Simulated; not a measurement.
# IrRh5: properties of a relaxed candidate, part 3 of 3

Aim: for this structure of IrRh5, compute bands, density of states and charges, tighten the relaxation, test it by its phonons and see how the gap depends on the functional.

DFT PBE, scalar-relativistic, plane waves, PAW.

**6. Phonons at the zone centre**

The input, input.yaml:

```yaml
crystal:
  lattice:
    - [4.7297537769, 0.0, 0.0]
    - [-2.3648768885, 4.0960869245, 0.0]
    - [0.0, 0.0, 4.4025228903]
  atoms:
    - { symbol: Ir, position: [0.0, 0.0, 0.0] }
    - { symbol: Rh, position: [0.6666666667, 0.3333333333, 0.0] }
    - { symbol: Rh, position: [0.3333333333, 0.6666666667, 0.0] }
    - { symbol: Rh, position: [0.3309450097, 0.0, 0.5] }
    - { symbol: Rh, position: [0.0, 0.3309450097, 0.5] }
    - { symbol: Rh, position: [0.6690549903, 0.6690549903, 0.5] }
basis:
  ecutwfc: 420
kpoints:
  mp_grid: { grid: [12, 12, 8] }
hamiltonian:
  xc: pbe
scf:
  occupations: { method: fermi_dirac, width: 0.15 }
output:
  eigenvalues: true
phonons:
  method: dfpt
  eigenvectors: true
```

Started as:

```console
$ dft run input.yaml --threads 1 --pin off --max-ram 2560MiB --backend cpu --events-out ev --progress --plain --runs-dir out
```

Log:

```text
Warning: RAYON_NUM_THREADS=1 ignored (pool sized by the plan → 1); use --threads N
band count auto-derived: 63 (N_el = 102.0; filled up to band 51; 62 by the electrons, moments and atoms)
zone centre: on kpoints.mp_grid the ground state, and the responses unless they are solved on pairs of k-points, stand on 370 of the mesh's 1152 k-points, reduced under 2 symmetry operations, with k and −k counted as one. Each operation leaves every solved displacement unchanged or reverses it
Engine: dft, x86_64-unknown-linux-gnu
Pseudopotentials: kind: paw
Pseudopotential: Ir, paw, valence charge 17, recommended cutoff 420 eV (normal), Ir.paw
Pseudopotential: Rh, paw, valence charge 17, recommended cutoff 420 eV (normal), Rh.paw
Functional definition: PBE
  parameter kappa = 0.804
  parameter beta = 0.06672455060314922
  exchange = pbe_x(kappa = kappa, mu = beta*pi^2/3)
  correlation = pbe_c(beta = beta)
Crystal: 6 atoms, lattice volume = 85.292 Å³
Basis set: ecut = 420 eV, 1689 PW (Γ), exchange–correlation on 64×64×60 points (8 copies of the dense FFT grid, shifted against one another)
Bands: 63, of which v1, the nominal top of the filled ones, is band 51 counted from 1 (50 counted from 0)
Symmetry: 12 space group operations
k-points: 370 of 1152 (irreducible under 2 space group operations, time reversal used)
Non-local potential: Ir, projectors of the file, l = 0: 3, l = 1: 2, l = 2: 2, l = 3: 1
Non-local potential: Rh, projectors of the file, l = 0: 3, l = 1: 2, l = 2: 2, l = 3: 1
PAW form: soft (Blöchl's): semilocal exchange-correlation on the pseudo side does not see the compensation charge
PAW one-centre angular grid: Ir, 590 points (default); XC on 64 Gauss nodes
PAW one-centre angular grid: Rh, 590 points (default); XC on 64 Gauss nodes
Initial density: superposition of atomic densities (neutral atoms: chi_scale 0, normalization atom), corrected by the library's trained network
Initial wavefunctions: pseudopotential atomic-orbital guess
Functional: x = pbe(κ = 0.804, μ = 0.2195149727645171), c = pbe(β = 0.06672455060314922)
SCF iter   1: F=—  HF=-43949.933566 eV  |F-HF|=—  |Δ(HF+E_count)|=         —  Δρ=6.83e-3  dr2=1.26e-2  ethr=1.77e-3  ⟨swp⟩=5.5  Hψ=76585  notcnv=0  defer=289
preconditioner: auto → Kerker (q_TF=auto, 2.811 Å⁻¹)  [metal: Δε(μ)=0.009 eV  Ē_g=7.242 eV  σ=0.150 eV  W_gap=0.02  n_scr=26 (ndim 8)  ℏωp=29.5 eV  f_vac=0.000  D(μ)=9.62/eV (n_scr^D=132)]
SCF iter   2: F=—  HF=-43949.939983 eV  |F-HF|=—  |Δ(HF+E_count)|=   6.42e-3  Δρ=3.87e-3  dr2=4.43e-3  ethr=1.23e-5  ⟨swp⟩=1.6  Hψ=31686  notcnv=0  defer=292
SCF iter   3: F=—  HF=-43949.942168 eV  |F-HF|=—  |Δ(HF+E_count)|=   2.18e-3  Δρ=3.84e-4  dr2=1.29e-4  ethr=4.35e-6  ⟨swp⟩=2.1  Hψ=30639  notcnv=0  defer=292
SCF iter   4: F=—  HF=-43949.942178 eV  |F-HF|=—  |Δ(HF+E_count)|=   1.06e-5  Δρ=1.25e-4  dr2=1.64e-5  ethr=1.26e-7  ⟨swp⟩=1.8  Hψ=28704  notcnv=0  defer=292
SCF iter   5: F=—  HF=-43949.942178 eV  |F-HF|=—  |Δ(HF+E_count)|=   1.19e-7  Δρ=3.06e-5  dr2=9.81e-7  ethr=1.61e-8  ⟨swp⟩=1.8  Hψ=34425  notcnv=0  defer=292
SCF iter   6: F=—  HF=-43949.942198 eV  |F-HF|=—  |Δ(HF+E_count)|=   1.93e-5  Δρ=7.25e-6  dr2=3.18e-8  ethr=9.62e-10  ⟨swp⟩=2.3  Hψ=32803  notcnv=0  defer=292
SCF iter   7: F=—  HF=-43949.942198 eV  |F-HF|=—  |Δ(HF+E_count)|=   6.98e-9  Δρ=3.16e-6  dr2=3.32e-9  ethr=3.12e-11  ⟨swp⟩=2.5  Hψ=39972  notcnv=0  defer=292
SCF iter   8: F=—  HF=-43949.942198 eV  |F-HF|=—  |Δ(HF+E_count)|=  6.55e-11  Δρ=8.33e-7  dr2=3.02e-10  ethr=3.25e-12  ⟨swp⟩=2.1  Hψ=34242  notcnv=0  defer=292
SCF iter   9: F=—  HF=-43949.942198 eV  |F-HF|=—  |Δ(HF+E_count)|=  3.64e-11  Δρ=2.40e-7  dr2=3.02e-11  ethr=1.00e-12  ⟨swp⟩=1.0  Hψ=22930  notcnv=0  defer=292
SCF iter  10: F=-43949.942198 eV  HF=-43949.942198 eV  |F-HF|=1.46e-11  |Δ(HF+E_count)|=  1.46e-11  Δρ=7.54e-8  dr2=2.62e-12  ethr=1.00e-12  ⟨swp⟩=8.5  Hψ=100487  notcnv=0
SCF 1 converged in 10 iterations: F = -43949.942198 eV  dr2 = 2.62e-12
DFPT response loops at Γ: preconditioner auto → Kerker (q_TF=auto, 2.811 Å⁻¹) (partly filled bands, converged f_vac=0.000); β = 1.00, the filter's whole step (`scf.mixing.beta` (0.50) is not read by the response loops under this deck's `scf.mixing.preconditioner`; to damp them name `kerker` or `kerker_dos`, under which they read `scf.mixing.beta`, and type it under 1.00, their step now; both keys bind the ground state too); Broyden in place of MSR1
the run's response loops start from zero, take more passes and end by a threshold: the memory limit or budget leaves too little room for the subspace of the ground state's own states beside the solves, or none could be made (phonons.method)
```

It took 13 min on 1 thread of Intel Xeon Platinum 8488C (Sapphire Rapids), shared host.

Time ran out before the run ended; nothing from it is used below.

**7. Level of theory: r2SCAN**

The input, input.yaml:

```yaml
crystal:
  lattice:
    - [4.7217882067, 0.0, 0.0]
    - [-2.3608941034, 4.0891885383, 0.0]
    - [0.0, 0.0, 4.400820785]
  atoms:
    - { symbol: Ir, position: [0.0, 0.0, 0.0] }
    - { symbol: Rh, position: [0.6666666667, 0.3333333333, 0.0] }
    - { symbol: Rh, position: [0.3333333333, 0.6666666667, 0.0] }
    - { symbol: Rh, position: [0.3308042077, 0.0, 0.5] }
    - { symbol: Rh, position: [0.0, 0.3308042077, 0.5] }
    - { symbol: Rh, position: [0.6691957923, 0.6691957923, 0.5] }
basis:
  ecutwfc: 500
kpoints:
  mp_grid: { grid: [12, 12, 8] }
  band_path:
    path:
      - [[0.0, 0.0, 0.0], [0.5, 0.0, 0.0], [0.33333333, 0.33333333, 0.0], [0.0, 0.0, 0.0], [0.0, 0.0, 0.5], [0.5, 0.0, 0.5], [0.33333333, 0.33333333, 0.5], [0.0, 0.0, 0.5]]
      - [[0.5, 0.0, 0.5], [0.5, 0.0, 0.0]]
      - [[0.33333333, 0.33333333, 0.5], [0.33333333, 0.33333333, 0.0]]
    npoints: 14
hamiltonian:
  xc: r2scan
scf:
  occupations: { method: gaussian, width: 0.1 }
  n_extra_bands: 15
output:
  forces: true
  stress: true
  eigenvalues: true
  populations: true
  dos: { projected: true, de: 0.02, nscf_kmesh: { grid: [15, 15, 10] } }
  bader: true
  write_density: true
  write_potential: true
  elf: true
  volumetric_format: npy
```

Started as:

```console
$ dft run input.yaml --threads 1 --pin off --max-ram 2560MiB --backend cpu --events-out ev --progress --plain --runs-dir out
```

Log:

```text
Warning: RAYON_NUM_THREADS=1 ignored (pool sized by the plan → 1); use --threads N
scf.n_extra_bands = 15 over 51 filled bands (N_el = 102.0): the run solves 66 bands
Engine: dft, x86_64-unknown-linux-gnu
Pseudopotentials: kind: paw
Pseudopotential: Ir, paw, valence charge 17, recommended cutoff 500 eV (meta_gga), Ir.paw
Pseudopotential: Rh, paw, valence charge 17, recommended cutoff 500 eV (meta_gga), Rh.paw
Functional definition: r2SCAN
  parameter k0 = 0.174
  parameter k1 = 0.065
  parameter a1 = 4.9479
  exchange = r2scan_x(k0 = k0, k1 = k1, a1 = a1)
  correlation = r2scan_c
Crystal: 6 atoms, lattice volume = 84.972 Å³
Basis set: ecut = 500 eV, 2147 PW (Γ), exchange–correlation on 144×144×144 points (64 copies of the dense FFT grid, shifted against one another)
Bands: 66, of which v1, the nominal top of the filled ones, is band 51 counted from 1 (50 counted from 0)
Symmetry: 12 space group operations
Space group: P-62m (ITA 189), of the structure as read, at distance tolerance 4.4e-5 Å
k-points: 95 of 1152 (time reversal used)
Non-local potential: Ir, projectors of the file, l = 0: 3, l = 1: 2, l = 2: 2, l = 3: 1
Non-local potential: Rh, projectors of the file, l = 0: 3, l = 1: 2, l = 2: 2, l = 3: 1
PAW form: soft (Blöchl's): semilocal exchange-correlation on the pseudo side does not see the compensation charge
PAW frozen core: Ir, regenerated for the run's functional (the file was generated under x = pbe(κ = 0.804, μ = 0.2195149727645171), c = pbe(β = 0.06672455060314922))
PAW frozen core: Rh, regenerated for the run's functional (the file was generated under x = pbe(κ = 0.804, μ = 0.2195149727645171), c = pbe(β = 0.06672455060314922))
PAW one-centre angular grid: Ir, 590 points (default); XC on 160 Gauss nodes
PAW one-centre angular grid: Rh, 590 points (default); XC on 160 Gauss nodes
Initial density: superposition of atomic densities (neutral atoms: chi_scale 0, normalization atom), corrected by the library's trained network
Initial wavefunctions: pseudopotential atomic-orbital guess
Functional: x = r2scan, c = r2scan; τ floored in thin density (d = 2e-4 eV/Å³)
SCF iter   1: F=—  HF=-44024.776348 eV  |F-HF|=—  |Δ(HF+E_count)|=         —  Δρ=1.31e-2  dr2=9.33e-2  dr2_τ=6.68e-2  ethr=1.77e-3  ⟨swp⟩=5.5  Hψ=21432  notcnv=0  defer=97
preconditioner: auto → Kerker (q_TF=auto, 2.813 Å⁻¹)  [metal: Δε(μ)=0.001 eV  Ē_g=9.305 eV  σ=0.100 eV  W_gap=0.01  n_scr=26 (ndim 8)  ℏωp=29.6 eV  f_vac=0.000  D(μ)=10.04/eV (n_scr^D=150)]
SCF iter   2: F=—  HF=-44024.847889 eV  |F-HF|=—  |Δ(HF+E_count)|=   7.15e-2  Δρ=8.13e-3  dr2=6.02e-2  dr2_τ=1.34e-2  ethr=9.15e-5  ⟨swp⟩=2.0  Hψ=10517  notcnv=0  defer=550
SCF iter   3: F=—  HF=-44024.846853 eV  |F-HF|=—  |Δ(HF+E_count)|=   1.04e-3  Δρ=5.01e-3  dr2=7.72e-3  dr2_τ=1.83e-3  ethr=5.90e-5  ⟨swp⟩=1.0  Hψ=5709  notcnv=0  defer=550
SCF iter   4: F=—  HF=-44024.851402 eV  |F-HF|=—  |Δ(HF+E_count)|=   4.55e-3  Δρ=1.93e-3  dr2=5.04e-3  dr2_τ=4.41e-4  ethr=7.57e-6  ⟨swp⟩=2.0  Hψ=8190  notcnv=0  defer=550
SCF iter   5: F=—  HF=-44024.851332 eV  |F-HF|=—  |Δ(HF+E_count)|=   7.00e-5  Δρ=4.30e-4  dr2=6.01e-5  dr2_τ=3.02e-5  ethr=4.94e-6  ⟨swp⟩=1.0  Hψ=5709  notcnv=0  defer=550
SCF iter   6: F=—  HF=-44024.851383 eV  |F-HF|=—  |Δ(HF+E_count)|=   5.06e-5  Δρ=1.83e-4  dr2=1.63e-5  dr2_τ=1.91e-6  ethr=5.89e-8  ⟨swp⟩=2.0  Hψ=8214  notcnv=0  defer=550
SCF iter   7: F=—  HF=-44024.851399 eV  |F-HF|=—  |Δ(HF+E_count)|=   1.66e-5  Δρ=5.32e-5  dr2=2.59e-6  dr2_τ=1.57e-7  ethr=1.60e-8  ⟨swp⟩=2.0  Hψ=8197  notcnv=0  defer=550
SCF iter   8: F=—  HF=-44024.851401 eV  |F-HF|=—  |Δ(HF+E_count)|=   1.90e-6  Δρ=1.74e-5  dr2=2.25e-7  dr2_τ=2.35e-8  ethr=2.54e-9  ⟨swp⟩=2.0  Hψ=8283  notcnv=0  defer=550
SCF iter   9: F=-44024.851402 eV  HF=-44024.851401 eV  |F-HF|=5.86e-8  |Δ(HF+E_count)|=   3.03e-7  Δρ=6.87e-6  dr2=3.28e-8  dr2_τ=1.27e-9  ethr=9.80e-11  ⟨swp⟩=13.5  Hψ=40878  notcnv=0
SCF 1 converged in 9 iterations: F = -44024.851402 eV  dr2 = 3.28e-8
NSCF: frozen V_eff on 129 k-points
NSCF: frozen V_eff on 162 k-points
SCF converged after 9 iterations
Free energy (F): -44024.851402 eV
Harris-Foulkes:  -44024.851401 eV  (|F-HF|=5.86e-8)
Internal energy: -44024.801478 eV  (E = F + TS)
E sigma→0 (E₀):  -44024.826440 eV
Entropy (-TS):   -0.049924 eV (-8.321 meV/atom)
Fermi energy:    22.161052 eV
--- Per-component energies (eV) ---
  E_band       = -673.837081
  E_kinetic    = 3484.229484
  E_local      = -9073.156927  (includes V_loc(G=0)·N_el)
  E_nonlocal   = 1851.307536
  E_hartree    = 3225.575274
  E_xc         = -1337.265367
  E_vxc        = -1901.017413  (∫ρ·V_xc dr)
  E_paw        = -27270.625887  (= ΣΔE_a)
  E_vpaw       = -1613.214846  (= ΣTr[D̂ρ^β])
  E_aug_tail   = 0.003393  (compensation charges beyond the density's cutoff)
  E_vtau       = 126.868346  (kinetic-family band-sum trace: ∫τ·v_τ [+ j·A + Jᵃ·Aᵃ] dr)
  E_ewald      = -14902.702292
  E_core_change = -2.166691  (= ΣΔE_core)
  E_smearing   = -0.049924  (= −TS)
  E_closure    = 0.000000  (closes the sum)
  Σ components = -44024.851402   (vs F -44024.851402, Δ=0.00e0)
--- Forces (eV/Å), atoms counted from 1 ---
  atom   1  Ir    -0.00000000    -0.00000000     0.00000000
  atom   2  Rh    -0.00000000    -0.00000000     0.00000000
  atom   3  Rh     0.00000000    -0.00000000     0.00000000
  atom   4  Rh    -0.03721935    -0.00000000     0.00000000
  atom   5  Rh     0.01860967    -0.03223290     0.00000000
  atom   6  Rh     0.01860967     0.03223290     0.00000000
  max |Σ_I F_I| component: 3.47e-18 eV/Å
--- Stress (GPa, compression-positive) ---
       -6.409362      -0.000000      -0.000000
        0.000000      -6.409362      -0.000000
       -0.000000      -0.000000      -6.614361
  P = ⅓ Tr σ = -6.4777 GPa (-64.777 kbar)
--- Band table (eV; the first three rows and the last of 95) ---
  k-point 0: bands = ["-72.5167", "-59.0111", "-58.9099", "-58.9053", "-58.9053", "-58.8873", "-28.7968", "-28.7543", "-28.7543", "-26.3358", "-26.2015", "-26.2015", "-26.1503", "-26.1002", "-26.0499", "-26.0499", "-26.0249", "-26.0249", "-25.9678", "-25.8828", "-25.8828", "-25.7607", "-25.7449", "-25.7449", "13.4088", "15.6400", "16.3925", "16.3925", "17.3043", "17.3736", "17.3736", "17.6306", "18.0022", "18.0022", "18.6562", "18.6711", "18.6711", "18.8647", "18.9541", "19.0030", "19.0030", "19.5463", "19.5463", "20.1447", "20.1447", "20.2734", "20.2734", "22.0270", "22.0440", "22.0440", "22.2033", "22.2103", "22.2103", "22.4611", "22.4611", "22.8288", "27.8166", "28.4760", "28.4760", "28.7781", "29.0057", "29.0057", "30.9882", "35.6539", "35.6539", "36.7323"]
  k-point 1: bands = ["-72.5167", "-59.0081", "-58.9130", "-58.9053", "-58.9053", "-58.8873", "-28.7957", "-28.7550", "-28.7550", "-26.3243", "-26.2044", "-26.2044", "-26.1431", "-26.1366", "-26.0815", "-26.0815", "-25.9932", "-25.9932", "-25.9309", "-25.8769", "-25.8769", "-25.7816", "-25.7469", "-25.7469", "13.5698", "15.6851", "16.4953", "16.4953", "17.2210", "17.3340", "17.3340", "17.5841", "18.0074", "18.0074", "18.6723", "18.6723", "18.6989", "18.8823", "18.8887", "18.9426", "18.9426", "19.4699", "19.4699", "20.2383", "20.2383", "20.3280", "20.3280", "21.9934", "21.9934", "22.0679", "22.1126", "22.1126", "22.1674", "22.2972", "22.3468", "22.3468", "28.0036", "28.7527", "28.7527", "28.8809", "29.1883", "29.1883", "31.7541", "35.0397", "35.1486", "35.1486"]
  k-point 2: bands = ["-72.5167", "-58.9996", "-58.9216", "-58.9053", "-58.9053", "-58.8873", "-28.7932", "-28.7566", "-28.7566", "-26.2903", "-26.2139", "-26.2139", "-26.1928", "-26.1265", "-26.1085", "-26.1085", "-25.9678", "-25.9678", "-25.8732", "-25.8582", "-25.8582", "-25.8377", "-25.7521", "-25.7521", "14.0212", "15.7935", "16.7734", "16.7734", "17.0370", "17.2516", "17.2516", "17.4766", "18.0100", "18.0100", "18.6703", "18.6703", "18.7304", "18.7887", "18.8714", "18.8714", "18.9256", "19.2828", "19.2828", "20.1566", "20.1566", "20.7451", "20.7451", "20.8641", "21.3520", "21.3520", "22.1573", "22.1686", "22.1686", "22.2870", "22.2870", "22.4198", "28.4508", "29.1803", "29.2037", "29.2037", "29.9028", "29.9028", "33.1706", "33.8511", "34.1078", "34.2052"]
  k-point 94: bands = ["-72.5166", "-58.9338", "-58.9298", "-58.9298", "-58.9132", "-58.9132", "-28.7898", "-28.7565", "-28.7565", "-26.2830", "-26.2524", "-26.2524", "-26.1547", "-26.1342", "-26.1342", "-25.9238", "-25.9031", "-25.9031", "-25.8807", "-25.8807", "-25.8597", "-25.8597", "-25.8585", "-25.8447", "15.6457", "16.2041", "16.2041", "16.2070", "16.2070", "16.3683", "17.2377", "17.5306", "17.5306", "17.5775", "17.5875", "17.5875", "20.0737", "20.2494", "20.2494", "20.3012", "20.3025", "20.3094", "20.3094", "20.3269", "20.3269", "20.3496", "20.4454", "20.4454", "21.9522", "21.9986", "21.9986", "22.0403", "22.1811", "22.1811", "23.1797", "23.3032", "23.3812", "23.3812", "23.6595", "23.6595", "34.2872", "35.0046", "35.2076", "35.2076", "35.2339", "35.2339"]
--- Löwdin populations: 6 sites ---
  site symbol       q [e]
     0     Ir     16.6875
     1     Rh     16.9423
     2     Rh     16.9423
     3     Rh     16.9186
     4     Rh     16.9186
     5     Rh     16.9186
  spilling = 0.006588 (of n_electrons = 102.000000)
--- Bader charges: 6 sites ---
  site symbol  charge [e]  shift [e]
     0     Ir     -0.1565     0.0006
     1     Rh      0.0286     0.0001
     2     Rh      0.0286     0.0001
     3     Rh      0.0331     0.0001
     4     Rh      0.0331     0.0001
     5     Rh      0.0331     0.0001
  estimated error of the sums over rays = 5.3e-4 e
```

Wall time 3.9 min (1 thread of Intel Xeon Platinum 8488C (Sapphire Rapids), shared host); peak memory 1.1 GiB.

By site:

```tsv
atom	Löwdin electrons	Bader charge (e)	Bader volume (Å³)
Ir1	16.69	-0.16	15.7
Rh2	16.94	+0.03	13.8
Rh3	16.94	+0.03	13.8
Rh4	16.92	+0.03	13.9
Rh5	16.92	+0.03	13.9
Rh6	16.92	+0.03	13.9
```

The Löwdin counts miss 0.67 of the 102 electrons, which the atomic orbitals do not span, so they are no charges.

From bands.tsv, the levels nearest the Fermi level at the path's corners, in eV from the Fermi level:

```tsv
point	band 48	band 49	band 50	band 51	band 52	band 53	band 54	band 55
Γ	-0.13	-0.12	-0.12	0.04	0.05	0.05	0.30	0.30
M	-0.92	-0.87	-0.23	-0.11	0.31	0.40	0.50	0.68
K	-0.66	-0.36	-0.36	-0.36	-0.33	-0.17	-0.17	0.47
Γ	-0.13	-0.12	-0.12	0.04	0.05	0.05	0.30	0.30
A	-1.92	-0.52	-0.52	-0.42	-0.42	0.10	0.20	0.20
L	-0.33	-0.07	0.00	0.04	0.22	0.52	0.74	0.82
H	-1.72	-0.21	-0.16	-0.16	-0.12	0.02	0.02	1.02
A	-1.92	-0.52	-0.52	-0.42	-0.42	0.10	0.20	0.20
L	-0.33	-0.07	0.00	0.04	0.22	0.52	0.74	0.82
M	-0.92	-0.87	-0.23	-0.11	0.31	0.40	0.50	0.68
H	-1.72	-0.21	-0.16	-0.16	-0.12	0.02	0.02	1.02
K	-0.66	-0.36	-0.36	-0.36	-0.33	-0.17	-0.17	0.47
```

Counts of states by energy window (eV from the Fermi level), total and by projection:

```
from  to  total  Ir 5d  Rh 5s  Rh 4d
  -8  -7   0.65   0.01   0.40   0.06
  -7  -6   3.53   0.55   0.64   1.94
  -6  -5   8.50   1.77   0.96   5.59
  -5  -4   8.57   1.35   0.45   6.60
  -4  -3   8.66   1.15   0.31   7.00
  -3  -2  10.48   1.25   0.40   8.54
  -2  -1   6.62   0.79   0.26   5.35
  -1   0   6.77   0.88   0.16   5.59
   0   1   9.24   1.66   0.29   7.15
   1   2   1.44   0.17   0.41   0.62
   2   3   1.48   0.11   0.53   0.43
   3   4   1.37   0.07   0.51   0.28
   4   5   1.29   0.05   0.44   0.18
   5   6   1.30   0.03   0.40   0.13
```

A further 48 or so states lie below the table's range.

Density in a lattice plane of the grid's cell (edges 4.72 and 4.72 Å, at 0.000 of the third edge), which holds Ir and Rh.

Values in e/Å³, 12 rows by 12 columns:
```
 7.93  3.55  0.69  0.34  0.40  0.58  0.59  0.38  0.34  0.69  3.55  7.91
 2.17  0.69  0.39  0.60  2.05  3.52  2.06  0.61  0.40  0.70  2.15  3.55
 0.45  0.34  0.60  3.52  9.40  9.44  3.53  0.60  0.35  0.45  0.70  0.69
 0.28  0.39  2.06  9.44 15.02  9.40  2.05  0.40  0.29  0.35  0.40  0.34
 0.30  0.58  3.52  9.41  9.44  3.51  0.58  0.30  0.40  0.60  0.61  0.38
 0.34  0.59  2.05  3.53  2.06  0.58  0.34  0.58  2.05  3.53  2.06  0.59
 0.31  0.39  0.61  0.60  0.39  0.30  0.58  3.51  9.40  9.44  3.52  0.58
 0.29  0.35  0.40  0.34  0.28  0.39  2.06  9.44 15.02  9.40  2.05  0.40
 0.46  0.69  0.70  0.44  0.34  0.60  3.53  9.41  9.44  3.52  0.60  0.34
 2.15  3.55  2.17  0.70  0.40  0.61  2.05  3.52  2.06  0.60  0.39  0.69
 7.91  7.93  3.55  0.69  0.35  0.39  0.59  0.58  0.39  0.34  0.69  3.55
 8.84  7.91  2.15  0.46  0.29  0.31  0.34  0.30  0.28  0.45  2.17  7.93
```
Columns run along the first of these edges and rows up along the second, over one cell in 12 and 12 even steps from the bottom left corner. Atoms in the plane (fractional): Ir at (0.00, 0.00), Rh at (0.67, 0.33), Rh at (0.33, 0.67).

ELF in the same plane.

Values, 12 rows by 12 columns:
```
0.65 0.61 0.29 0.29 0.20 0.23 0.24 0.21 0.31 0.30 0.61 0.64
0.51 0.30 0.32 0.24 0.47 0.60 0.48 0.25 0.32 0.29 0.50 0.61
0.28 0.31 0.25 0.59 0.75 0.75 0.59 0.24 0.29 0.26 0.29 0.30
0.30 0.21 0.48 0.75 0.77 0.75 0.47 0.20 0.28 0.29 0.32 0.31
0.25 0.24 0.60 0.75 0.75 0.60 0.23 0.24 0.20 0.24 0.25 0.21
0.25 0.23 0.47 0.59 0.48 0.24 0.25 0.23 0.47 0.59 0.48 0.24
0.24 0.20 0.24 0.25 0.21 0.25 0.24 0.60 0.75 0.75 0.60 0.23
0.28 0.29 0.32 0.31 0.30 0.21 0.48 0.75 0.77 0.75 0.47 0.20
0.26 0.29 0.30 0.28 0.31 0.25 0.59 0.75 0.75 0.59 0.24 0.29
0.50 0.61 0.51 0.30 0.32 0.24 0.47 0.60 0.48 0.25 0.32 0.29
0.64 0.65 0.61 0.29 0.29 0.20 0.23 0.24 0.21 0.31 0.30 0.61
0.27 0.64 0.50 0.26 0.28 0.24 0.25 0.25 0.30 0.28 0.51 0.65
```
Columns run along the first of these edges and rows up along the second, over one cell in 12 and 12 even steps from the bottom left corner. Atoms in the plane (fractional): Ir at (0.00, 0.00), Rh at (0.67, 0.33), Rh at (0.33, 0.67).

Both are smooth fields of the valence electrons: close to the nuclei they are not physical.

**8. Comparison of the levels of theory**

```tsv
level	gap (eV)	pressure (GPa)	CPU time	against the first
PBE	0.00	0.0	2.5 min	× 1
r2SCAN	0.00	-6.5	3.9 min	× 1.6
```

All at the geometry relaxed with the first.

**9. What came out**

What follows sums up all 3 parts.

| quantity | value |
| --- | --- |
| gap | none (metal) |
| states at the Fermi level | 8.69 per eV per cell |
| Bader charges | Ir -0.14, Rh +0.03 e |
| gap (r2SCAN) | none (metal) |
| states at the Fermi level (r2SCAN) | 8.47 per eV per cell |
| Bader charges (r2SCAN) | Ir -0.16, Rh +0.03 e |

**Reading.** It comes out metallic. Of the projected weight within 0.25 eV of the Fermi level, the largest part is Rh 4d (82 %). Bader charges reach 0.1 e, so charge transfer in this metal is small. All levels find a metal. At this fixed cell r2SCAN gives -6.5 GPa, so it would relax to a smaller volume. These runs have no spin-orbit coupling; with Ir it would split and shift bands.
